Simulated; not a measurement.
# Sm3F2: a trial structure relaxed, part 3 of 4

Aim: relax a trial structure of Sm3F2 and see where it ends.

DFT PBE, scalar-relativistic, plane waves, PAW; 4f electrons in the core of a trivalent norm-conserving potential. The steps go on from the part before.

### Step 4. Relaxation on the finer mesh

The end of the coarse run is made exact in the group found at a tolerance of 0.06 Å and reduced to its primitive cell.

File input.yaml:

```yaml
crystal:
  lattice:
    - [5.2811535654, 0.0, 0.0]
    - [0.0, 5.2811535654, 0.0]
    - [0.0, 0.0, 4.8677236112]
  atoms:
    - { symbol: Sm, position: [0.5, 0.0, 0.5] }
    - { symbol: Sm, position: [0.0, 0.5, 0.5] }
    - { symbol: Sm, position: [0.5, 0.5, 0.5] }
    - { symbol: F, position: [0.0, 0.0, 0.2644683938] }
    - { symbol: F, position: [0.0, 0.0, 0.7355316062] }
basis:
  ecutwfc: 690
kpoints:
  mp_grid: { grid: [8, 8, 8] }
hamiltonian:
  xc: pbe
  pseudopotentials:
    kind: paw
    paw: { Sm: "pseudopotentials/pbe/nc/lanthanide_3plus/Sm.nc.paw" }
scf:
  occupations: { method: gaussian, width: 0.1 }
output:
  forces: true
  stress: true
  eigenvalues: true
relax:
  adjacent_minimum: "off"
  f_tol: 0.01
  max_steps: 80
  cell: { stress_tol: 0.05 }
```

Launch:

```sh
> dft run input.yaml --threads 1 --pin off --max-ram 2560MiB --backend cpu --events-out ev --progress --plain --runs-dir out
```

The log of the run:

```text
Warning: RAYON_NUM_THREADS=1 ignored (pool sized by the plan → 1); use --threads N
Sm: read from a norm-conserving record beside PAW files; such a site has no one-centre terms, and under a hybrid no exact exchange with its core (scaled_semilocal), whatever hamiltonian.pseudopotentials.frozen_core_exchange says
Engine: dft, x86_64-unknown-linux-gnu
Pseudopotentials: kind: paw
Pseudopotential: Sm, nc, valence charge 11, recommended cutoff 680.284656 eV (normal), <dir>
Pseudopotential: F, paw, valence charge 7, recommended cutoff 420 eV (normal), F.paw
Functional definition: PBE
  parameter kappa = 0.804
  parameter beta = 0.06672455060314922
  exchange = pbe_x(kappa = kappa, mu = beta*pi^2/3)
  correlation = pbe_c(beta = beta)
Crystal: 5 atoms, lattice volume = 135.764 Å³
Basis set: ecut = 690 eV, 5637 PW (Γ), exchange–correlation on 96×96×90 points (8 copies of the dense FFT grid, shifted against one another)
Bands: 29, of which v1, the nominal top of the filled ones, is band 24 counted from 1 (23 counted from 0)
Symmetry: 16 space group operations
Space group: P4/mmm (ITA 123), of the structure as read, at distance tolerance 5.1e-5 Å
k-points: 75 of 512
Non-local potential: Sm, projectors of the file, l = 0: 2, l = 1: 2, l = 2: 2, l = 3: 1
Non-local potential: F, projectors of the file, l = 0: 2, l = 1: 2, l = 2: 1
PAW form: soft (Blöchl's): semilocal exchange-correlation on the pseudo side does not see the compensation charge
PAW one-centre angular grid: F, 110 points (default); XC on 64 Gauss nodes
Initial density: superposition of atomic densities (chi_scale 0.1, normalization cell, long waves kept (reshape's long-wave potential 0.19 eV rms))
Initial wavefunctions: pseudopotential atomic-orbital guess
Functional: x = pbe(κ = 0.804, μ = 0.2195149727645171), c = pbe(β = 0.06672455060314922)
SCF iter   1: F=—  HF=-4984.886064 eV  |F-HF|=—  |Δ(HF+E_count)|=         —  Δρ=5.77e-1  dr2=8.99e2  ethr=3.10e-3  ⟨swp⟩=6.9  Hψ=11218  notcnv=0
preconditioner: auto → Kerker (q_TF=auto, 2.286 Å⁻¹)  [metal: Δε(μ)=0.009 eV  Ē_g=6.050 eV  σ=0.100 eV  W_gap=0.05  n_scr=26 (ndim 8)  ℏωp=15.3 eV  f_vac=0.000  D(μ)=7.57/eV (n_scr^D=80)]
SCF iter   2: F=—  HF=-4918.447725 eV  |F-HF|=—  |Δ(HF+E_count)|=    6.64e1  Δρ=3.60e-1  dr2=9.72e1  ethr=3.10e-3  ⟨swp⟩=11.5  Hψ=19732  notcnv=0  defer=57
SCF iter   3: F=—  HF=-4889.763432 eV  |F-HF|=—  |Δ(HF+E_count)|=    2.87e1  Δρ=1.41e-1  dr2=2.00e1  ethr=3.10e-3  ⟨swp⟩=6.9  Hψ=8327  notcnv=0  defer=69
SCF iter   4: F=—  HF=-4884.640594 eV  |F-HF|=—  |Δ(HF+E_count)|=    5.12e0  Δρ=4.38e-2  dr2=2.41e0  ethr=3.10e-3  ⟨swp⟩=6.9  Hψ=7129  notcnv=0  defer=73
SCF iter   5: F=—  HF=-4884.241170 eV  |F-HF|=—  |Δ(HF+E_count)|=   3.99e-1  Δρ=1.03e-2  dr2=3.94e-1  ethr=3.10e-3  ⟨swp⟩=3.8  Hψ=4874  notcnv=0  defer=64
SCF iter   6: F=—  HF=-4884.179931 eV  |F-HF|=—  |Δ(HF+E_count)|=   6.12e-2  Δρ=4.73e-3  dr2=1.03e-1  ethr=8.37e-4  ⟨swp⟩=4.0  Hψ=4175  notcnv=0  defer=83
SCF iter   7: F=—  HF=-4884.173121 eV  |F-HF|=—  |Δ(HF+E_count)|=   6.81e-3  Δρ=4.05e-3  dr2=4.77e-2  ethr=2.20e-4  ⟨swp⟩=2.9  Hψ=3326  notcnv=0  defer=73
SCF iter   8: F=—  HF=-4884.164559 eV  |F-HF|=—  |Δ(HF+E_count)|=   8.56e-3  Δρ=2.35e-3  dr2=1.54e-2  ethr=1.01e-4  ⟨swp⟩=2.6  Hψ=2880  notcnv=0  defer=70
SCF iter   9: F=—  HF=-4884.160993 eV  |F-HF|=—  |Δ(HF+E_count)|=   3.57e-3  Δρ=4.99e-4  dr2=1.39e-3  ethr=3.27e-5  ⟨swp⟩=3.1  Hψ=3910  notcnv=0  defer=63
SCF iter  10: F=—  HF=-4884.160599 eV  |F-HF|=—  |Δ(HF+E_count)|=   3.93e-4  Δρ=1.13e-4  dr2=1.76e-5  ethr=2.96e-6  ⟨swp⟩=2.8  Hψ=3584  notcnv=0  defer=60
SCF iter  11: F=—  HF=-4884.160598 eV  |F-HF|=—  |Δ(HF+E_count)|=   1.53e-6  Δρ=5.09e-5  dr2=3.30e-6  ethr=3.74e-8  ⟨swp⟩=3.6  Hψ=4943  notcnv=0  defer=56
SCF iter  12: F=—  HF=-4884.160599 eV  |F-HF|=—  |Δ(HF+E_count)|=   9.36e-7  Δρ=9.18e-6  dr2=2.05e-7  ethr=7.01e-9  ⟨swp⟩=2.1  Hψ=3482  notcnv=0  defer=56
SCF iter  13: F=-4884.160599 eV  HF=-4884.160599 eV  |F-HF|=2.69e-9  |Δ(HF+E_count)|=   1.40e-7  Δρ=2.75e-6  dr2=1.57e-8  ethr=2.13e-10  ⟨swp⟩=15.8  Hψ=15490  notcnv=0
SCF 1 converged in 13 iterations: F = -4884.160599 eV  dr2 = 1.57e-8
relax step   1: F+E_penalty+E_count = -4884.16059896 eV  Δ(F+E_penalty+E_count) = +0.000e0 eV  max|allowed force component| = 2.068e-2 eV/Å  Δτ_max = 0.0000 Å  P = +1.822 GPa  Ω = 135.764 Å³  (13 SCF iters, dr2 threshold 1.00e-7 eV, accepted)
Crystal: 5 atoms, lattice volume = 144.420 Å³
Basis set: ecut = 690 eV, 5969 PW (Γ), exchange–correlation on 96×96×90 points (8 copies of the dense FFT grid, shifted against one another)
Initial density: handed on by an earlier stage of this run
Initial wavefunctions: those handed on with the density
iter 1 solved again at ethr=1.44e-3 eV; its pass at ethr=3.10e-3 eV (dr2=6.77e-1 eV) is discarded
SCF iter   1: F=—  HF=-4884.384453 eV  |F-HF|=—  |Δ(HF+E_count)|=         —  Δρ=1.49e-2  dr2=6.80e-1  ethr=1.44e-3  ⟨swp⟩=1.1  Hψ=14022  notcnv=0
preconditioner: auto → LDOS  [metal: Δε(μ)=0.016 eV  Ē_g=4.499 eV  σ=0.100 eV  W_gap=0.09  n_scr=26 (ndim 8)  ℏωp=13.5 eV  f_vac=0.081  D(μ)=4.17/eV (n_scr^D=26)  β→1.0]
SCF iter   2: F=—  HF=-4884.492426 eV  |F-HF|=—  |Δ(HF+E_count)|=   1.08e-1  Δρ=3.75e-2  dr2=1.63e0  ethr=1.44e-3  ⟨swp⟩=4.7  Hψ=4909  notcnv=0  recentre
SCF iter   3: F=—  HF=-4884.217666 eV  |F-HF|=—  |Δ(HF+E_count)|=   2.75e-1  Δρ=7.84e-3  dr2=1.48e-1  ethr=1.44e-3  ⟨swp⟩=3.0  Hψ=4809  notcnv=0  defer=42
SCF iter   4: F=—  HF=-4884.177508 eV  |F-HF|=—  |Δ(HF+E_count)|=   4.02e-2  Δρ=1.05e-3  dr2=3.27e-3  ethr=3.14e-4  ⟨swp⟩=2.4  Hψ=3765  notcnv=0  defer=40
SCF iter   5: F=—  HF=-4884.177979 eV  |F-HF|=—  |Δ(HF+E_count)|=   4.71e-4  Δρ=3.18e-4  dr2=1.26e-4  ethr=6.96e-6  ⟨swp⟩=2.4  Hψ=3707  notcnv=0  defer=40
SCF iter   6: F=—  HF=-4884.178045 eV  |F-HF|=—  |Δ(HF+E_count)|=   6.63e-5  Δρ=7.61e-5  dr2=1.38e-5  ethr=2.69e-7  ⟨swp⟩=2.2  Hψ=3778  notcnv=0  defer=41
SCF iter   7: F=-4884.178044 eV  HF=-4884.178044 eV  |F-HF|=6.41e-8  |Δ(HF+E_count)|=   8.82e-7  Δρ=1.58e-5  dr2=1.90e-7  ethr=1.06e-9  ⟨swp⟩=10.1  Hψ=14543  notcnv=0
SCF 2 converged in 7 iterations: F = -4884.178044 eV  dr2 = 1.90e-7
relax step   2: F+E_penalty+E_count = -4884.17804403 eV  Δ(F+E_penalty+E_count) = -1.745e-2 eV  max|allowed force component| = 8.429e-2 eV/Å  Δτ_max = 0.0030 Å  P = -0.950 GPa  Ω = 144.420 Å³  energy of the carried Pulay correction = -1.901e-4 eV  (7 SCF iters, dr2 threshold 5.00e-7 eV, accepted)
Crystal: 5 atoms, lattice volume = 141.521 Å³
Basis set: ecut = 690 eV, 5865 PW (Γ), exchange–correlation on 96×96×90 points (8 copies of the dense FFT grid, shifted against one another)
iter 1 solved again at ethr=1.83e-4 eV; its pass at ethr=3.10e-3 eV (dr2=8.60e-2 eV) is discarded
SCF iter   1: F=—  HF=-4884.221012 eV  |F-HF|=—  |Δ(HF+E_count)|=         —  Δρ=5.62e-3  dr2=8.58e-2  ethr=1.83e-4  ⟨swp⟩=2.0  Hψ=13190  notcnv=0
preconditioner: auto → LDOS  [metal: Δε(μ)=0.011 eV  Ē_g=4.007 eV  σ=0.100 eV  W_gap=0.06  n_scr=26 (ndim 8)  ℏωp=13.6 eV  f_vac=0.061  D(μ)=3.63/eV (n_scr^D=26)  β→1.0]
SCF iter   2: F=—  HF=-4884.222994 eV  |F-HF|=—  |Δ(HF+E_count)|=   1.98e-3  Δρ=1.08e-2  dr2=1.24e-1  ethr=1.83e-4  ⟨swp⟩=2.6  Hψ=4158  notcnv=0
SCF iter   3: F=—  HF=-4884.197892 eV  |F-HF|=—  |Δ(HF+E_count)|=   2.51e-2  Δρ=2.45e-3  dr2=9.20e-3  ethr=1.83e-4  ⟨swp⟩=2.0  Hψ=4089  notcnv=0  defer=24
SCF iter   4: F=—  HF=-4884.196365 eV  |F-HF|=—  |Δ(HF+E_count)|=   1.53e-3  Δρ=3.98e-4  dr2=5.39e-4  ethr=1.96e-5  ⟨swp⟩=2.0  Hψ=3174  notcnv=0  defer=24
SCF iter   5: F=—  HF=-4884.196329 eV  |F-HF|=—  |Δ(HF+E_count)|=   3.58e-5  Δρ=1.26e-4  dr2=2.84e-5  ethr=1.15e-6  ⟨swp⟩=2.1  Hψ=3421  notcnv=0  defer=24
SCF iter   6: F=—  HF=-4884.196338 eV  |F-HF|=—  |Δ(HF+E_count)|=   8.20e-6  Δρ=3.57e-5  dr2=1.62e-6  ethr=6.03e-8  ⟨swp⟩=2.2  Hψ=3572  notcnv=0  defer=24
SCF iter   7: F=-4884.196338 eV  HF=-4884.196338 eV  |F-HF|=2.02e-8  |Δ(HF+E_count)|=   4.74e-8  Δρ=7.32e-6  dr2=5.13e-8  ethr=1.06e-9  ⟨swp⟩=10.3  Hψ=12595  notcnv=0
SCF 3 converged in 7 iterations: F = -4884.196338 eV  dr2 = 5.13e-8
relax step   3: F+E_penalty+E_count = -4884.19633756 eV  Δ(F+E_penalty+E_count) = -1.829e-2 eV  max|allowed force component| = 6.311e-2 eV/Å  Δτ_max = 0.0085 Å  P = -0.193 GPa  Ω = 141.521 Å³  energy of the carried Pulay correction = -1.278e-4 eV  (7 SCF iters, dr2 threshold 5.00e-7 eV, accepted)
Crystal: 5 atoms, lattice volume = 140.925 Å³
Basis set: ecut = 690 eV, 5833 PW (Γ), exchange–correlation on 96×96×90 points (8 copies of the dense FFT grid, shifted against one another)
iter 1 solved again at ethr=8.11e-6 eV; its pass at ethr=3.10e-3 eV (dr2=3.81e-3 eV) is discarded
SCF iter   1: F=—  HF=-4884.198540 eV  |F-HF|=—  |Δ(HF+E_count)|=         —  Δρ=1.45e-3  dr2=4.09e-3  ethr=8.11e-6  ⟨swp⟩=2.1  Hψ=11773  notcnv=0
preconditioner: auto → LDOS  [metal: Δε(μ)=0.015 eV  Ē_g=4.163 eV  σ=0.100 eV  W_gap=0.08  n_scr=26 (ndim 8)  ℏωp=13.6 eV  f_vac=0.066  D(μ)=3.57/eV (n_scr^D=26)  β→1.0]
SCF iter   2: F=—  HF=-4884.198168 eV  |F-HF|=—  |Δ(HF+E_count)|=   3.71e-4  Δρ=2.08e-3  dr2=4.65e-3  ethr=8.11e-6  ⟨swp⟩=2.0  Hψ=3650  notcnv=0
SCF iter   3: F=—  HF=-4884.197211 eV  |F-HF|=—  |Δ(HF+E_count)|=   9.58e-4  Δρ=5.39e-4  dr2=4.26e-4  ethr=8.11e-6  ⟨swp⟩=2.0  Hψ=3568  notcnv=0
SCF iter   4: F=—  HF=-4884.197120 eV  |F-HF|=—  |Δ(HF+E_count)|=   9.05e-5  Δρ=1.19e-4  dr2=5.34e-5  ethr=9.07e-7  ⟨swp⟩=2.0  Hψ=2894  notcnv=0
SCF iter   5: F=—  HF=-4884.197120 eV  |F-HF|=—  |Δ(HF+E_count)|=   4.58e-7  Δρ=3.52e-5  dr2=3.18e-6  ethr=1.14e-7  ⟨swp⟩=2.0  Hψ=3324  notcnv=0
SCF iter   6: F=-4884.197120 eV  HF=-4884.197120 eV  |F-HF|=2.77e-8  |Δ(HF+E_count)|=   3.99e-7  Δρ=9.35e-6  dr2=1.42e-7  ethr=5.30e-10  ⟨swp⟩=7.5  Hψ=13481  notcnv=0
SCF 4 converged in 6 iterations: F = -4884.197120 eV  dr2 = 1.42e-7
relax step   4: F+E_penalty+E_count = -4884.19712027 eV  Δ(F+E_penalty+E_count) = -7.827e-4 eV  max|allowed force component| = 8.715e-3 eV/Å  Δτ_max = 0.0060 Å  P = +0.046 GPa  Ω = 140.925 Å³  energy of the carried Pulay correction = -1.148e-4 eV  (6 SCF iters, dr2 threshold 2.49e-7 eV, accepted)
Crystal: 5 atoms, lattice volume = 141.077 Å³
Basis set: ecut = 690 eV, 5849 PW (Γ), exchange–correlation on 96×96×90 points (8 copies of the dense FFT grid, shifted against one another)
iter 1 solved again at ethr=3.33e-7 eV; its pass at ethr=3.10e-3 eV (dr2=1.56e-4 eV) is discarded
SCF iter   1: F=—  HF=-4884.197194 eV  |F-HF|=—  |Δ(HF+E_count)|=         —  Δρ=2.50e-4  dr2=1.63e-4  ethr=3.33e-7  ⟨swp⟩=2.2  Hψ=11709  notcnv=0
preconditioner: auto → LDOS  [metal: Δε(μ)=0.006 eV  Ē_g=4.196 eV  σ=0.100 eV  W_gap=0.03  n_scr=26 (ndim 8)  ℏωp=13.6 eV  f_vac=0.066  D(μ)=3.59/eV (n_scr^D=26)  β→1.0]
SCF iter   2: F=—  HF=-4884.197204 eV  |F-HF|=—  |Δ(HF+E_count)|=   1.02e-5  Δρ=5.20e-4  dr2=2.92e-4  ethr=3.33e-7  ⟨swp⟩=2.0  Hψ=3656  notcnv=0
SCF iter   3: F=—  HF=-4884.197148 eV  |F-HF|=—  |Δ(HF+E_count)|=   5.64e-5  Δρ=1.38e-4  dr2=2.48e-5  ethr=3.33e-7  ⟨swp⟩=2.0  Hψ=3329  notcnv=0
SCF iter   4: F=—  HF=-4884.197205 eV  |F-HF|=—  |Δ(HF+E_count)|=   5.78e-5  Δρ=1.77e-5  dr2=9.74e-7  ethr=5.27e-8  ⟨swp⟩=2.0  Hψ=3320  notcnv=0
SCF iter   5: F=—  HF=-4884.197146 eV  |F-HF|=—  |Δ(HF+E_count)|=   5.96e-5  Δρ=5.44e-6  dr2=5.94e-8  ethr=2.07e-9  ⟨swp⟩=2.1  Hψ=3439  notcnv=0
SCF iter   6: F=-4884.197146 eV  HF=-4884.197146 eV  |F-HF|=4.01e-10  |Δ(HF+E_count)|=   8.91e-9  Δρ=1.77e-6  dr2=4.26e-9  ethr=1.59e-11  ⟨swp⟩=5.4  Hψ=11562  notcnv=0
SCF 5 converged in 6 iterations: F = -4884.197146 eV  dr2 = 4.26e-9
relax step   5: F+E_penalty+E_count = -4884.19714576 eV  Δ(F+E_penalty+E_count) = -2.549e-5 eV  max|allowed force component| = 4.092e-4 eV/Å  Δτ_max = 0.0005 Å  P = +0.003 GPa  Ω = 141.077 Å³  energy of the carried Pulay correction = -1.181e-4 eV  (6 SCF iters, dr2 threshold 7.47e-9 eV, accepted)
Initial wavefunctions: pseudopotential atomic-orbital guess (no wavefunctions were taken with the density)
iter 1 solved again at ethr=2.06e-8 eV; its pass at ethr=3.10e-3 eV (dr2=9.66e-6 eV) is discarded
SCF iter   1: F=—  HF=-4884.197101 eV  |F-HF|=—  |Δ(HF+E_count)|=         —  Δρ=5.45e-5  dr2=8.88e-8  ethr=2.06e-8  ⟨swp⟩=5.1  Hψ=18933  notcnv=0
preconditioner: auto → LDOS  [metal: Δε(μ)=0.005 eV  Ē_g=4.188 eV  σ=0.100 eV  W_gap=0.03  n_scr=26 (ndim 8)  ℏωp=13.6 eV  f_vac=0.066  D(μ)=3.58/eV (n_scr^D=26)  β→1.0]
SCF iter   2: F=—  HF=-4884.197341 eV  |F-HF|=—  |Δ(HF+E_count)|=   2.40e-4  Δρ=2.37e-6  dr2=6.52e-9  ethr=1.89e-10  ⟨swp⟩=3.0  Hψ=4468  notcnv=0
SCF iter   3: F=—  HF=-4884.197341 eV  |F-HF|=—  |Δ(HF+E_count)|=   7.36e-9  Δρ=2.60e-6  dr2=7.33e-9  ethr=1.39e-11  ⟨swp⟩=2.1  Hψ=3658  notcnv=0
SCF iter   4: F=—  HF=-4884.197341 eV  |F-HF|=—  |Δ(HF+E_count)|=  8.43e-10  Δρ=1.41e-6  dr2=2.18e-9  ethr=1.39e-11  ⟨swp⟩=2.0  Hψ=3607  notcnv=0
SCF iter   5: F=—  HF=-4884.197341 eV  |F-HF|=—  |Δ(HF+E_count)|=  3.78e-10  Δρ=3.42e-7  dr2=2.09e-10  ethr=4.65e-12  ⟨swp⟩=2.0  Hψ=2773  notcnv=0
SCF iter   6: F=-4884.197341 eV  HF=-4884.197341 eV  |F-HF|=3.64e-12  |Δ(HF+E_count)|=  1.27e-11  Δρ=9.96e-8  dr2=1.51e-11  ethr=1.00e-12  ⟨swp⟩=7.0  Hψ=10006  notcnv=0
SCF 6 converged in 6 iterations: F = -4884.197341 eV  dr2 = 1.51e-11
relax step   6: F+E_penalty+E_count = -4884.19734075 eV  Δ(F+E_penalty+E_count) = -1.950e-4 eV  max|allowed force component| = 3.530e-4 eV/Å  Δτ_max = 0.0000 Å  P = +0.009 GPa  Ω = 141.077 Å³  stress off target by 1.48e-2 GPa  SCF on the basis re-selected at this cell (its energy is not comparable with the rows above)  (6 SCF iters)
basis re-selected at this cell: Δ(F+E_penalty+E_count) = -1.950e-4 eV, ΔP = +0.005 GPa vs the last step (what re-selecting the basis moved, of the pressure what is left beyond the Pulay correction that the steps carried, after the strain that the cell walked since its last selection, with what the two solves' SCF thresholds leave and, on support functions, any second-order correction that the steps lacked; it is no measure of the basis error at this ecutwfc). This SCF's stress stands 1.48e-2 GPa from its target on what of the cell is left free (relax.cell.stress_tol is 5.00e-2 GPa) and its largest allowed force component is 3.53e-4 eV/Å (relax.f_tol is 1.00e-2 eV/Å): within both
SCF converged after 6 iterations
Free energy (F): -4884.197341 eV
Harris-Foulkes:  -4884.197341 eV  (|F-HF|=3.64e-12)
Internal energy: -4884.179420 eV  (E = F + TS)
E sigma→0 (E₀):  -4884.188380 eV
Entropy (-TS):   -0.017921 eV (-3.584 meV/atom)
Fermi energy:    7.210832 eV
--- Per-component energies (eV) ---
  E_band       = -417.653952
  E_kinetic    = 1204.884370
  E_local      = -3448.209875  (includes V_loc(G=0)·N_el)
  E_nonlocal   = 245.355591
  E_hartree    = 1240.390812
  E_xc         = -977.776409
  E_vxc        = -769.723969  (∫ρ·V_xc dr)
  E_paw        = -399.955866  (= ΣΔE_a)
  E_vpaw       = -130.742219  (= ΣTr[D̂ρ^β])
  E_aug_tail   = 0.000374  (compensation charges beyond the density's cutoff)
  E_ewald      = -2748.868418
  E_smearing   = -0.017921  (= −TS)
  E_closure    = -0.000000  (closes the sum)
  Σ components = -4884.197341   (vs F -4884.197341, Δ=0.00e0)
--- Forces (eV/Å), atoms counted from 1 ---
  atom   1  Sm     0.00000000     0.00000000     0.00000000
  atom   2  Sm    -0.00000000     0.00000000     0.00000000
  atom   3  Sm     0.00000000    -0.00000000     0.00000000
  atom   4  F      0.00000000     0.00000000    -0.00035295
  atom   5  F      0.00000000     0.00000000     0.00035295
  max |Σ_I F_I| component: 6.31e-30 eV/Å
--- Stress (GPa, compression-positive) ---
        0.005713       0.000000       0.000000
        0.000000       0.005713       0.000000
        0.000000       0.000000       0.014756
  P = ⅓ Tr σ = 0.0087 GPa (0.087 kbar)
--- Band table (eV; the first three rows and the last of 75) ---
  k-point 0: bands = ["-34.5500", "-34.3255", "-32.9869", "-15.6381", "-15.6381", "-15.0696", "-14.4946", "-13.8014", "-13.6955", "-13.6107", "-13.6107", "-12.3999", "-10.9718", "-10.9718", "2.4412", "3.1188", "3.1188", "3.5709", "3.5709", "4.6983", "5.2606", "5.7007", "6.0531", "6.6135", "6.6271", "6.6271", "8.7562", "9.6148", "10.8529"]
  k-point 1: bands = ["-34.5500", "-34.3255", "-32.9868", "-15.6378", "-15.6378", "-15.0520", "-14.5127", "-13.8073", "-13.6977", "-13.6105", "-13.6105", "-12.4022", "-10.9718", "-10.9718", "2.5315", "3.1306", "3.1306", "3.5489", "3.5489", "4.7048", "5.3176", "5.6368", "6.0548", "6.5565", "6.5565", "6.6617", "8.9249", "9.6562", "10.9324"]
  k-point 2: bands = ["-34.5498", "-34.3253", "-32.9867", "-15.6371", "-15.6371", "-15.0032", "-14.5629", "-13.8211", "-13.7029", "-13.6100", "-13.6100", "-12.4078", "-10.9716", "-10.9716", "2.7841", "3.1647", "3.1647", "3.4902", "3.4902", "4.7207", "5.1212", "5.7844", "6.0589", "6.4010", "6.4010", "6.8682", "9.4131", "9.7459", "10.8473"]
  k-point 74: bands = ["-34.3502", "-34.3502", "-33.2266", "-15.1563", "-14.5779", "-14.0388", "-14.0080", "-13.7522", "-13.7522", "-13.4998", "-13.4743", "-13.1477", "-13.1477", "-12.6404", "2.8475", "2.8475", "3.5444", "3.5444", "3.6415", "4.5104", "7.0947", "8.3225", "8.3225", "8.5237", "8.5237", "8.5743", "8.5854", "9.6137", "10.1954"]
--- Relaxed structure (5 steps of the walk, 5 accepted, 1 SCFs on fresh bases) ---
  F+E_penalty+E_count = -4884.19734075 eV   max|allowed force component| = 3.530e-4 eV/Å   (the final SCF, on the basis selected at the relaxed cell)
  cell:  # Å, volume = 141.0772 Å³
    - [5.370515020591669, -3.957960384168546e-34, 0.0]
    - [-1.978980192084273e-34, 5.370515020591669, 0.0]
    - [0.0, 0.0, 4.891306721599833]
  atoms:
    - { symbol: Sm, position: [0.5000000000000001, 4.603013882093712e-36, 0.5] }
    - { symbol: Sm, position: [-2.934888773874993e-35, 0.5000000000000001, 0.5] }
    - { symbol: Sm, position: [0.5000000000000001, 0.5000000000000001, 0.5] }
    - { symbol: F, position: [1.8390687572249077e-35, 1.0238812310266478e-37, 0.26445750077700425] }
    - { symbol: F, position: [1.3476057663321167e-35, -8.903315052405633e-38, 0.7355424992229959] }
```

Run time: 9.4 min. Hardware: 1 thread of Intel Xeon at 2.50GHz (Skylake/Cascade Lake), shared host; peak memory 0.76 GiB.

Step by step:

| step | energy from step 1 (eV/cell) | largest force component (eV/Å) | pressure (GPa) | volume (Å³) |
| --- | --- | --- | --- | --- |
| 1 | 0.0000 | 0.0207 | 1.82 | 135.76 |
| 2 | -0.0174 | 0.0843 | -0.95 | 144.42 |
| 3 | -0.0357 | 0.0631 | -0.19 | 141.52 |
| 4 | -0.0365 | 0.0087 | 0.05 | 140.93 |
| 5 | -0.0365 | 0.0004 | 0.00 | 141.08 |
| 6 | -0.0367 | 0.0004 | 0.01 | 141.08 |

Step 1 is the start. Step 6 repeats the geometry before it on a plane-wave basis chosen anew for that cell, so its energy need not be comparable with the rows above.

|  | before | after | change |
| --- | --- | --- | --- |
| a (Å) | 5.281 | 5.371 | +1.7 % |
| b (Å) | 5.281 | 5.371 | +1.7 % |
| c (Å) | 4.868 | 4.891 | +0.5 % |
| volume (Å³/atom) | 27.15 | 28.22 | +3.9 % |
| shortest distance (Å) | 2.293 | 2.304 | +0.5 % |
| space group (0.01 Å) | P4/mmm | P4/mmm | same |

The run keeps the 16 symmetry operations of the start, so it could not have lowered the symmetry.

[end of part 3 of 4]
